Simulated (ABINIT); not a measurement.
Write the native input for ABINIT 10.8.3 (patched build) that does the following.

| Item | Value |
| --- | --- |
| Task | single point |
| Functional | PBE |
| Potentials or basis | JTH PAW PBE v2.0 |
| Cutoff | 435 eV |
| k mesh | 10 × 10 × 7 |
| Occupations | fermi-dirac, width 0.05 eV |
| Spin | no spin polarisation |
| Fine-grid cutoff | 870.764 eV |

The structure of IrRu lies in POSCAR:

```
IrRu
1.0
    2.7576862800      0.0000000000      0.0000000000
    0.0000000000      2.7576862800      0.0000000000
    0.0000000000      0.0000000000      3.8997364100
Ru Ir
1 1
Direct
    0.0000000000      0.0000000000      0.0000000000  Ru
    0.5000000000      0.5000000000      0.5000000000  Ir
```

The cell was built by a generator and needn't be a form met in nature.

These files were run (other wordings do the same):

run.abi

```
# Pseudopotentials
pp_dirpath "./"
pseudos "Ru.GGA_PBE-JTH.xml, Ir.GGA_PBE-JTH.xml"

# Structure
structure "poscar:POSCAR"
natom 2

# Plane-wave basis
ecut 16.0
pawecutdg 32.0
pawxcdev 0

# k points
kptopt 1
ngkpt 10 10 7
nshiftk 1
shiftk 0.0 0.0 0.0

# Exchange and correlation
ixc 11

# Bands and occupations
nband 20
occopt 3
tsmear 0.05 eV

# SCF cycle
nstep 100
tolvrs 1.0e-9

# Output
iomode 3
prtwf 0
prtden 0
prteig 0
prtebands 0
enunit 2
```

Potentials or basis: JTH PAW PBE v2.0.

The run is started by

```sh
$ abinit run.abi > log 2>&1
```

Results of the run:

```
Pressure                                              : -14.4 GPa
Band gap on the k mesh                                : none (metal or under the smearing width)
Valence electrons inside the program's atomic spheres : Ru 13.60; Ir 13.47
```

Run time: 37 s on 1 thread of Arm Neoverse V1, with other jobs on the host, peak memory 0.12 GiB.
